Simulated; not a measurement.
# NbTe4: what a guessed cell relaxes into, part 2 of 2

The task: take a trial cell of NbTe4 to zero force and stress.

DFT PBE, scalar-relativistic, plane waves, PAW. Earlier steps stand in the parts before.

## Step 4: Spin check on a coarse mesh

File input.yaml:

```yaml
crystal:
  lattice:
    - [0.0, 4.4052420652, 4.4052420652]
    - [4.4052420652, 0.0, 4.4052420652]
    - [4.4052420652, 4.4052420652, 0.0]
  atoms:
    - { symbol: Nb, position: [0.75, 0.75, 0.75], spin: 1.0 }
    - { symbol: Te, position: [0.3757363085, 0.8727910744, 0.3757363085] }
    - { symbol: Te, position: [0.3757363085, 0.3757363085, 0.3757363085] }
    - { symbol: Te, position: [0.8727910744, 0.3757363085, 0.3757363085] }
    - { symbol: Te, position: [0.3757363085, 0.3757363085, 0.8727910744] }
basis:
  ecutwfc: 420
kpoints:
  mp_grid: { grid: [4, 4, 4] }
hamiltonian:
  xc: pbe
scf:
  occupations: { method: gaussian, width: 0.1 }
  lower_state_search: "off"
output:
  forces: true
  stress: true
  eigenvalues: true
  populations: true
magnetization:
  spin_polarized: true
```

On the command line:

```
> dft run input.yaml --threads 1 --pin off --max-ram 2560MiB --backend cpu --events-out ev --progress --plain --runs-dir out
```

Output (excerpt; [...] marks lines left out):

```text
[...]
SCF converged after 15 iterations
Magnetization: 3.0103 μB (40.0052 up, 36.9948 down)
Absolute magnetization: 4.0343 μB (∫|ρ↑−ρ↓|, with the PAW one-centre terms)
Spin contamination: 0.5363 ħ² per cell (⟨S²⟩ above its minimum at these occupations)
Per-site moments (μB) at R_I (Å): [(2.907202404817718, 1.5059115031384152), (-0.09283441315077272, 1.2773589950697626), (-0.09283441315077258, 1.2773589950697626), (-0.09283441315077257, 1.2773589950697626), (-0.09283441315077269, 1.2773589950697626)]
Free energy (F): -32466.990330 eV
[...]
E sigma→0 (E₀):  -32466.975503 eV
Entropy (-TS):   -0.029653 eV (-5.931 meV/atom)
Fermi energy:    9.052959 eV
[...]
--- Forces (eV/Å), atoms counted from 1 ---
  atom   1  Nb    -0.00000000     0.00000000     0.00000000
  atom   2  Te     0.09700576    -0.09700576     0.09700576
  atom   3  Te    -0.09700576    -0.09700576    -0.09700576
  atom   4  Te    -0.09700576     0.09700576     0.09700576
  atom   5  Te     0.09700576     0.09700576    -0.09700576
[...]
--- Stress (GPa, compression-positive) ---
        1.807556      -0.000000       0.000000
        0.000000       1.807556      -0.000000
        0.000000      -0.000000       1.807556
  P = ⅓ Tr σ = 1.8076 GPa (18.076 kbar)
--- Band table (eV; the first three rows and the last of 16) ---
[...]
--- Löwdin populations: 5 sites ---
  site symbol       q [e]    m [muB]
     0     Nb     12.7570     3.4843
     1     Te     15.9741    -0.1332
     2     Te     15.9741    -0.1332
     3     Te     15.9741    -0.1332
     4     Te     15.9741    -0.1332
  spilling = 0.004501 (of n_electrons = 77.000000)
```

Run time: 27 s. Hardware: 1 thread of Intel Xeon at 2.50GHz (Skylake/Cascade Lake), shared host; peak memory 0.48 GiB.

Site by site:

```csv
atom,moment in the atom's sphere (μB),Löwdin electrons
Nb1,2.91,12.76
Te2,-0.09,15.97
Te3,-0.09,15.97
Te4,-0.09,15.97
Te5,-0.09,15.97
```

The Löwdin counts miss 0.35 of the 77 electrons, which the atomic orbitals do not span, so they are no charges.

The same cell is solved with trial moments on Nb. The largest site moment that stays is 2.91 μB and the cell's total 3.01 μB. The workflow keeps spin only above 0.25 μB on a site, so spin is kept from here on.

## Step 5: Final relaxation

The end of the coarse run is made exact in the group found at a tolerance of 0.06 Å and reduced to its primitive cell.

Edit input.yaml of step 4 so:

```diff
@@ -6,3 +6,3 @@
   atoms:
-    - { symbol: Nb, position: [0.75, 0.75, 0.75], spin: 1.0 }
+    - { symbol: Nb, position: [0.75, 0.75, 0.75], spin: 3.2 }
     - { symbol: Te, position: [0.3757363085, 0.8727910744, 0.3757363085] }
@@ -14,3 +14,3 @@
 kpoints:
-  mp_grid: { grid: [4, 4, 4] }
+  mp_grid: { grid: [8, 8, 8] }
 hamiltonian:
@@ -19,3 +19,2 @@
   occupations: { method: gaussian, width: 0.1 }
-  lower_state_search: "off"
 output:
@@ -25,3 +24,12 @@
   populations: true
+  write_density: true
+  write_potential: true
+  elf: true
+  volumetric_format: npy
 magnetization:
   spin_polarized: true
+relax:
+  adjacent_minimum: "off"
+  f_tol: 0.01
+  max_steps: 80
+  cell: { stress_tol: 0.05 }
```

On the command line:

```
> dft run input.yaml --threads 1 --pin off --max-ram 2560MiB --backend cpu --events-out ev --progress --plain --runs-dir out
```

Output:

```text
Warning: RAYON_NUM_THREADS=1 ignored (pool sized by the plan → 1); use --threads N
[... 9 set-up lines as earlier in the session ...]
Crystal: 5 atoms, lattice volume = 170.978 Å³
Basis set: ecut = 420 eV, 3383 PW (Γ), exchange–correlation on 90×90×90 points (8 copies of the dense FFT grid, shifted against one another)
Bands: 49, of which v1, the nominal top of the filled ones, is band 39 counted from 1 (38 counted from 0)
[... 2 set-up lines as earlier in the session ...]
Magnetic group: BNS 216.74 (UNI 1576), of the structure as read, at distance tolerance 5.6e-5 Å
k-points: 29 of 512 (time reversal used)
[... 5 set-up lines as earlier in the session ...]
Initial density: superposition of atomic densities (chi_scale 0.1, normalization cell, long waves kept (reshape's long-wave potential 0.00 eV rms))
Starting moments: Σ|m| = 3.2 μB on 1 of 5 sites
[... 2 set-up lines as earlier in the session ...]
iter 1 solved again at ethr=1.87e-3 eV; its pass at ethr=3.10e-3 eV (dr2=1.44e0 eV) is discarded
SCF iter   1: F=—  HF=-32467.435019 eV  |F-HF|=—  |Δ(HF+E_count)|=         —  Δρ=1.14e-2 (↑1.14e-2 ↓7.72e-3)  dr2=1.43e0  dr2_m=3.27e-2  M=3.578 μB ∫|m|=3.751 μB  β_m=0.30  ethr=1.87e-3  ⟨swp⟩=1.0  Hψ=15472  notcnv=0
Mixer restart at iter 1: flushing history
preconditioner: auto → Kerker (q_TF=auto, 2.389 Å⁻¹)  [metal: Δε(μ)=0.013 eV  Ē_g=7.325 eV  σ=0.100 eV  W_gap=0.07  n_scr=50 (ndim 8)  ℏωp=15.3 eV  f_vac=0.100  D(μ)=5.38/eV (n_scr^D=50)]
spin=Collinear: Kerker preconditioning applied to the charge; magnetization (m = ρ↑ − ρ↓) channel mixes plain (no charge-response kernel on spin).
SCF iter   2: F=—  HF=-32467.343907 eV  |F-HF|=—  |Δ(HF+E_count)|=   9.11e-2  Δρ=7.95e-3 (↑7.95e-3 ↓5.69e-3)  dr2=7.20e-1  dr2_m=1.73e-2  M=3.595 μB ∫|m|=3.813 μB  β_m=0.64  ethr=1.86e-3  ⟨swp⟩=1.8  Hψ=3194  notcnv=0
SCF iter   3: F=—  HF=-32467.236555 eV  |F-HF|=—  |Δ(HF+E_count)|=   1.07e-1  Δρ=2.27e-3 (↑2.27e-3 ↓1.30e-3)  dr2=2.92e-2  dr2_m=1.33e-3  M=3.537 μB ∫|m|=3.922 μB  β_m=0.82  ethr=9.35e-4  ⟨swp⟩=2.9  Hψ=4194  notcnv=0  defer=81
SCF iter   4: F=—  HF=-32467.252669 eV  |F-HF|=—  |Δ(HF+E_count)|=         —  Δρ=1.10e-3 (↑1.10e-3 ↓6.62e-4)  dr2=1.18e-2  dr2_m=2.85e-4  M=3.432 μB ∫|m|=3.898 μB  β_m=0.82  ethr=3.80e-5  ⟨swp⟩=2.0  Hψ=4803  notcnv=0  defer=82
Mixer restart at iter 4: flushing history
SCF iter   5: F=—  HF=-32467.251736 eV  |F-HF|=—  |Δ(HF+E_count)|=   9.34e-4  Δρ=5.63e-4 (↑5.63e-4 ↓4.10e-4)  dr2=1.57e-3  dr2_m=1.71e-4  M=3.451 μB ∫|m|=3.921 μB  β_m=0.87  ethr=1.54e-5  ⟨swp⟩=1.6  Hψ=3002  notcnv=0  defer=86
SCF iter   6: F=—  HF=-32467.252994 eV  |F-HF|=—  |Δ(HF+E_count)|=   1.26e-3  Δρ=3.71e-4 (↑3.71e-4 ↓1.83e-4)  dr2=1.23e-3  dr2_m=5.34e-5  M=3.464 μB ∫|m|=3.933 μB  β_m=0.94  ethr=2.05e-6  ⟨swp⟩=2.0  Hψ=3639  notcnv=0  defer=86
SCF iter   7: F=—  HF=-32467.253484 eV  |F-HF|=—  |Δ(HF+E_count)|=   4.89e-4  Δρ=1.75e-4 (↑1.75e-4 ↓1.23e-4)  dr2=3.72e-4  dr2_m=1.08e-5  M=3.458 μB ∫|m|=3.930 μB  β_m=0.97  ethr=1.59e-6  ⟨swp⟩=2.0  Hψ=3535  notcnv=0  defer=85
SCF iter   8: F=—  HF=-32467.253818 eV  |F-HF|=—  |Δ(HF+E_count)|=   3.34e-4  Δρ=1.27e-4 (↑1.27e-4 ↓7.66e-5)  dr2=1.98e-4  dr2_m=5.24e-6  M=3.454 μB ∫|m|=3.927 μB  β_m=0.98  ethr=4.83e-7  ⟨swp⟩=2.8  Hψ=5091  notcnv=0  defer=88
SCF iter   9: F=—  HF=-32467.254019 eV  |F-HF|=—  |Δ(HF+E_count)|=   2.01e-4  Δρ=3.98e-5 (↑3.98e-5 ↓2.93e-5)  dr2=2.16e-5  dr2_m=2.48e-7  M=3.455 μB ∫|m|=3.928 μB  β_m=0.99  ethr=2.57e-7  ⟨swp⟩=2.2  Hψ=3506  notcnv=0  defer=88
SCF iter  10: F=—  HF=-32467.254065 eV  |F-HF|=—  |Δ(HF+E_count)|=   4.64e-5  Δρ=7.75e-6 (↑7.75e-6 ↓6.78e-6)  dr2=5.05e-7  dr2_m=3.20e-8  M=3.455 μB ∫|m|=3.928 μB  β_m=1.00  ethr=2.81e-8  ⟨swp⟩=2.4  Hψ=3709  notcnv=0  defer=89
SCF iter  11: F=—  HF=-32467.254066 eV  |F-HF|=—  |Δ(HF+E_count)|=   1.09e-6  Δρ=2.26e-6 (↑2.10e-6 ↓2.26e-6)  dr2=5.09e-8  dr2_m=5.65e-10  M=3.455 μB ∫|m|=3.928 μB  β_m=1.00  ethr=6.55e-10  ⟨swp⟩=2.4  Hψ=3699  notcnv=0  defer=89
SCF iter  12: F=-32467.254067 eV  HF=-32467.254067 eV  |F-HF|=4.82e-9  |Δ(HF+E_count)|=   1.49e-7  Δρ=8.82e-7 (↑8.82e-7 ↓6.18e-7)  dr2=6.91e-9  dr2_m=1.77e-10  M=3.455 μB ∫|m|=3.928 μB  ethr=6.61e-11  ⟨swp⟩=10.8  Hψ=17619  notcnv=0
SCF 1 converged in 12 iterations: F = -32467.254067 eV  dr2 = 6.91e-9
relax step   1: F+E_penalty+E_count = -32467.25406660 eV  Δ(F+E_penalty+E_count) = +0.000e0 eV  max|allowed force component| = 9.852e-2 eV/Å  Δτ_max = 0.0000 Å  P = +1.609 GPa  Ω = 170.978 Å³  (12 SCF iters, dr2 threshold 1.00e-7 eV, accepted)
[... 17 lines left out ...]
relax step   2: F+E_penalty+E_count = -32467.28302149 eV  Δ(F+E_penalty+E_count) = -2.895e-2 eV  max|allowed force component| = 7.029e-2 eV/Å  Δτ_max = 0.0164 Å  P = -0.396 GPa  Ω = 179.344 Å³  energy of the carried Pulay correction = -1.188e-3 eV  (8 SCF iters, dr2 threshold 5.00e-7 eV, accepted)
[... 13 lines left out ...]
relax step   3: F+E_penalty+E_count = -32467.28749693 eV  Δ(F+E_penalty+E_count) = -4.475e-3 eV  max|allowed force component| = 1.086e-2 eV/Å  Δτ_max = 0.0089 Å  P = +0.021 GPa  Ω = 177.400 Å³  energy of the carried Pulay correction = -9.167e-4 eV  (8 SCF iters, dr2 threshold 3.92e-7 eV, accepted)
[... 13 lines left out ...]
relax step   4: F+E_penalty+E_count = -32467.28753445 eV  Δ(F+E_penalty+E_count) = -3.752e-5 eV  max|allowed force component| = 4.548e-4 eV/Å  Δτ_max = 0.0012 Å  P = -0.000 GPa  Ω = 177.493 Å³  energy of the carried Pulay correction = -9.297e-4 eV  (8 SCF iters, dr2 threshold 7.37e-9 eV, accepted)
[... 15 lines left out ...]
relax step   5: F+E_penalty+E_count = -32467.28844540 eV  Δ(F+E_penalty+E_count) = -9.109e-4 eV  max|allowed force component| = 4.577e-4 eV/Å  Δτ_max = 0.0000 Å  P = -0.002 GPa  Ω = 177.493 Å³  stress off target by 1.91e-3 GPa  SCF on the basis re-selected at this cell (its energy is not comparable with the rows above)  (10 SCF iters)
basis re-selected at this cell: Δ(F+E_penalty+E_count) = -9.109e-4 eV, ΔP = -0.002 GPa vs the last step (what re-selecting the basis moved, of the pressure what is left beyond the Pulay correction that the steps carried, after the strain that the cell walked since its last selection, with what the two solves' SCF thresholds leave and, on support functions, any second-order correction that the steps lacked; it is no measure of the basis error at this ecutwfc). This SCF's stress stands 1.91e-3 GPa from its target on what of the cell is left free (relax.cell.stress_tol is 5.00e-2 GPa) and its largest allowed force component is 4.58e-4 eV/Å (relax.f_tol is 1.00e-2 eV/Å): within both
SCF converged after 10 iterations
Magnetization: 3.4425 μB (40.2213 up, 36.7787 down)
Absolute magnetization: 3.9878 μB (∫|ρ↑−ρ↓|, with the PAW one-centre terms)
Spin contamination: 0.3063 ħ² per cell (⟨S²⟩ above its minimum at these occupations)
Per-site moments (μB) at R_I (Å): [(3.0363180797808718, 1.5254297290483982), (-0.035614998650228366, 1.2993451805072873), (-0.03561499865022889, 1.2993451805072873), (-0.035614998650228505, 1.2993451805072873), (-0.03561499865022878, 1.2993451805072873)]
Free energy (F): -32467.288445 eV
Harris-Foulkes:  -32467.288445 eV  (|F-HF|=2.91e-11)
Internal energy: -32467.259337 eV  (E = F + TS)
E sigma→0 (E₀):  -32467.273891 eV
Entropy (-TS):   -0.029109 eV (-5.822 meV/atom)
Fermi energy:    8.528718 eV
--- Per-component energies (eV) ---
  E_band       = -1291.709297
  E_kinetic    = 1111.113740
  E_local      = -7149.026515  (includes V_loc(G=0)·N_el)
  E_nonlocal   = -1116.339186
  E_hartree    = 4055.744438
  E_xc         = -668.303444
  E_vxc        = -623.405472  (∫ρ·V_xc dr)
  E_paw        = -21722.424428  (= ΣΔE_a)
  E_vpaw       = -1625.539941  (= ΣTr[D̂ρ^β])
  E_aug_tail   = -0.000741  (compensation charges beyond the density's cutoff)
  E_ewald      = -6978.023200
  E_smearing   = -0.029109  (= −TS)
  E_closure    = 0.000000  (closes the sum)
  Σ components = -32467.288445   (vs F -32467.288445, Δ=0.00e0)
--- Forces (eV/Å), atoms counted from 1 ---
  atom   1  Nb    -0.00000000     0.00000000    -0.00000000
  atom   2  Te    -0.00045774     0.00045774    -0.00045774
  atom   3  Te     0.00045774     0.00045774     0.00045774
  atom   4  Te     0.00045774    -0.00045774    -0.00045774
  atom   5  Te    -0.00045774    -0.00045774     0.00045774
  max |Σ_I F_I| component: 1.45e-17 eV/Å
--- Stress (GPa, compression-positive) ---
       -0.001913       0.000000       0.000000
        0.000000      -0.001913       0.000000
        0.000000      -0.000000      -0.001913
  P = ⅓ Tr σ = -0.0019 GPa (-0.019 kbar)
--- Band table (eV; the first three rows and the last of 58) ---
  k-point 0 ↑: bands = ["-47.3127", "-29.1066", "-29.0695", "-29.0695", "-29.0695", "-29.0561", "-29.0561", "-29.0216", "-29.0216", "-29.0216", "-28.9882", "-28.9882", "-28.9882", "-28.9481", "-28.9481", "-28.9481", "-28.9392", "-28.9392", "-28.9270", "-28.9270", "-28.9270", "-23.5053", "-23.5053", "-23.5053", "-5.4403", "-1.9323", "-1.9323", "-1.9323", "1.1033", "3.5424", "3.5424", "3.5424", "4.7261", "4.7261", "7.5204", "8.2507", "8.2507", "8.2507", "8.8953", "8.8953", "9.9816", "9.9816", "9.9816", "10.5303", "10.5303", "10.5303", "11.3335", "11.3335", "11.3335"]
[... 3 lines left out ...]
--- Relaxed structure (4 steps of the walk, 4 accepted, 1 SCFs on fresh bases) ---
  F+E_penalty+E_count = -32467.28844540 eV   max|allowed force component| = 4.577e-4 eV/Å   (the final SCF, on the basis selected at the relaxed cell)
  cell:  # Å, volume = 177.4926 Å³
    - [-5.350506590939195e-33, 4.460498442528462, 4.460498442528462]
    - [4.460498442528462, -2.802634905065577e-33, 4.460498442528462]
    - [4.460498442528462, 4.460498442528462, -9.477572526522934e-33]
  atoms:
    - { symbol: Nb, position: [0.7500000000000002, 0.7500000000000002, 0.7500000000000002] }
    - { symbol: Te, position: [0.375163321268161, 0.8745100361955179, 0.375163321268161] }
    - { symbol: Te, position: [0.375163321268161, 0.375163321268161, 0.375163321268161] }
    - { symbol: Te, position: [0.8745100361955179, 0.375163321268161, 0.375163321268161] }
    - { symbol: Te, position: [0.375163321268161, 0.375163321268161, 0.8745100361955179] }
--- Löwdin populations: 5 sites ---
  site symbol       q [e]    m [muB]
     0     Nb     12.6789     3.5904
     1     Te     15.9984    -0.0541
     2     Te     15.9984    -0.0541
     3     Te     15.9984    -0.0541
     4     Te     15.9984    -0.0541
  spilling = 0.004252 (of n_electrons = 77.000000)
```

Run time: 8.5 min. Hardware: 1 thread of Intel Xeon at 2.50GHz (Skylake/Cascade Lake), shared host; peak memory 0.7 GiB.

Relaxation path:

| step | energy from step 1 (eV/cell) | largest force component (eV/Å) | pressure (GPa) | volume (Å³) |
| --- | --- | --- | --- | --- |
| 1 | 0.0000 | 0.0985 | 1.61 | 170.98 |
| 2 | -0.0290 | 0.0703 | -0.40 | 179.34 |
| 3 | -0.0334 | 0.0109 | 0.02 | 177.40 |
| 4 | -0.0335 | 0.0005 | 0.00 | 177.49 |
| 5 | -0.0344 | 0.0005 | 0.00 | 177.49 |

Step 1 is the start. Step 5 repeats the geometry before it on a plane-wave basis chosen anew for that cell, so its energy need not be comparable with the rows above.

Lengths and angles in the start's conventional setting:

|  | before | after | change |
| --- | --- | --- | --- |
| a (Å) | 8.810 | 8.921 | +1.3 % |
| b (Å) | 8.810 | 8.921 | +1.3 % |
| c (Å) | 8.810 | 8.921 | +1.3 % |
| volume (Å³/atom) | 34.20 | 35.50 | +3.8 % |
| shortest distance (Å) | 3.097 | 3.150 | +1.7 % |
| space group (0.01 Å) | F-43m | F-43m | same |

The run keeps the 24 symmetry operations of the start, so it could not have lowered the symmetry.

Site by site:

```csv
atom,moment in the atom's sphere (μB),Löwdin electrons
Nb1,3.04,12.68
Te2,-0.04,16.00
Te3,-0.04,16.00
Te4,-0.04,16.00
Te5,-0.04,16.00
```

The Löwdin counts miss 0.33 of the 77 electrons, which the atomic orbitals do not span, so they are no charges.

Axes a, b and c in the maps are those of this run's conventional cell (a, b, c = 8.921, 8.921, 8.921 Å).

Density in a lattice plane of the grid's cell (edges 8.92 and 8.92 Å, at 0.125 of the third edge), which holds Te.

Ten even steps from '0' (0.01 e/Å³) to '9' (13.57 e/Å³):
```
000000001210000000000000
000000015951000000000000
000000015951000000000000
000000001110000000000000
000000000000000000000000
001110000000000000000000
015951000000000000000000
015951000000000000000000
001210000000000000000000
000000000000000000000000
000000000000000000001210
000000000000000000015951
000000000000000000015951
000000000000000000001110
000000000000000000000000
000000000000001110000000
000000000000015951000000
000000000000015951000000
000000000000001210000000
000000000000000000000000
```
Columns run along the first of these edges and rows up along the second, over one cell in 24 and 20 even steps from the bottom left corner. Atoms in the plane (fractional): Te at (0.38, 0.88), Te at (0.88, 0.38), Te at (0.12, 0.62), Te at (0.62, 0.12).

ELF in the same plane.

Values, 12 rows by 12 columns:
```
0.02 0.04 0.15 0.59 0.17 0.16 0.52 0.18 0.20 0.17 0.12 0.05
0.09 0.15 0.17 0.52 0.18 0.17 0.60 0.20 0.17 0.19 0.20 0.12
0.50 0.59 0.52 0.38 0.52 0.59 0.50 0.17 0.19 0.25 0.19 0.17
0.60 0.17 0.18 0.52 0.17 0.15 0.09 0.12 0.20 0.19 0.17 0.20
0.52 0.16 0.17 0.59 0.15 0.04 0.02 0.05 0.12 0.17 0.20 0.18
0.36 0.52 0.60 0.50 0.09 0.02 0.01 0.02 0.09 0.50 0.60 0.52
0.52 0.18 0.20 0.17 0.12 0.05 0.02 0.04 0.15 0.59 0.17 0.16
0.60 0.20 0.17 0.19 0.20 0.12 0.09 0.15 0.17 0.52 0.18 0.17
0.50 0.17 0.19 0.25 0.19 0.17 0.50 0.59 0.52 0.38 0.52 0.59
0.09 0.12 0.20 0.19 0.17 0.20 0.60 0.17 0.18 0.52 0.17 0.15
0.02 0.05 0.12 0.17 0.20 0.18 0.52 0.16 0.17 0.59 0.15 0.04
0.01 0.02 0.09 0.50 0.60 0.52 0.36 0.52 0.60 0.50 0.09 0.02
```
Columns run along the first of these edges and rows up along the second, over one cell in 12 and 12 even steps from the bottom left corner. Atoms in the plane (fractional): Te at (0.38, 0.88), Te at (0.88, 0.38), Te at (0.12, 0.62), Te at (0.62, 0.12).

Both are smooth fields of the valence electrons: close to the nuclei they are not physical.

Spin density (up less down) in a lattice plane of the grid's cell (edges 8.92 and 8.92 Å, at 0.125 of the third edge), which holds Te.

Values in e/Å³, 12 rows by 12 columns:
```
 0.00  0.00  0.00 -0.01  0.00  0.00  0.00  0.00  0.01  0.02  0.02  0.01
 0.00  0.00  0.00  0.00  0.00  0.00 -0.01  0.01  0.05  0.09  0.06  0.02
 0.00 -0.01  0.00  0.00  0.00 -0.01  0.00  0.02  0.09  0.14  0.09  0.02
-0.01  0.00  0.00  0.00  0.00  0.00  0.00  0.02  0.06  0.09  0.05  0.01
 0.00  0.00  0.00 -0.01  0.00  0.00  0.00  0.01  0.02  0.02  0.01  0.00
 0.00  0.00 -0.01  0.00  0.00  0.00  0.00  0.00  0.00  0.00 -0.01  0.00
 0.00  0.00  0.01  0.02  0.02  0.01  0.00  0.00  0.00 -0.01  0.00  0.00
-0.01  0.01  0.05  0.09  0.06  0.02  0.00  0.00  0.00  0.00  0.00  0.00
 0.00  0.02  0.09  0.14  0.09  0.02  0.00 -0.01  0.00  0.00  0.00 -0.01
 0.00  0.02  0.06  0.09  0.05  0.01 -0.01  0.00  0.00  0.00  0.00  0.00
 0.00  0.01  0.02  0.02  0.01  0.00  0.00  0.00  0.00 -0.01  0.00  0.00
 0.00  0.00  0.00  0.00 -0.01  0.00  0.00  0.00 -0.01  0.00  0.00  0.00
```
Columns run along the first of these edges and rows up along the second, over one cell in 12 and 12 even steps from the bottom left corner. Atoms in the plane (fractional): Te at (0.38, 0.88), Te at (0.88, 0.38), Te at (0.12, 0.62), Te at (0.62, 0.12).

Maxima of ELF outside the ion cores: 0.66 beside Te, off the lines to its neighbours, 1.3 Å from Te.

## Step 6: Results

What follows sums up all 2 parts. Changes of volume or cell count from the first structure of part 1.

| quantity | value |
| --- | --- |
| symmetry at the end (tolerance 0.05 Å) | space group F-43m (No. 216) |
| conventional cell | a = 8.921 Å, b = 8.921 Å, c = 8.921 Å, α = 90.00°, β = 90.00°, γ = 90.00° |
| volume | 35.50 Å³/atom |
| energy over the elements | +0.97 eV/atom |
| gap on the mesh | none (metal) |
| total moment | 3.44 μB/cell |

What this shows: The space group F-43m (No. 216) is kept, and the volume per atom grows by 0.6 % from the first guess. The formation energy is positive, so the separate elements lie lower. No finished test with a distortion of lower symmetry is shown, so the end may be a saddle point. The runs treat Te without spin-orbit coupling. Other magnetic orders were not searched.
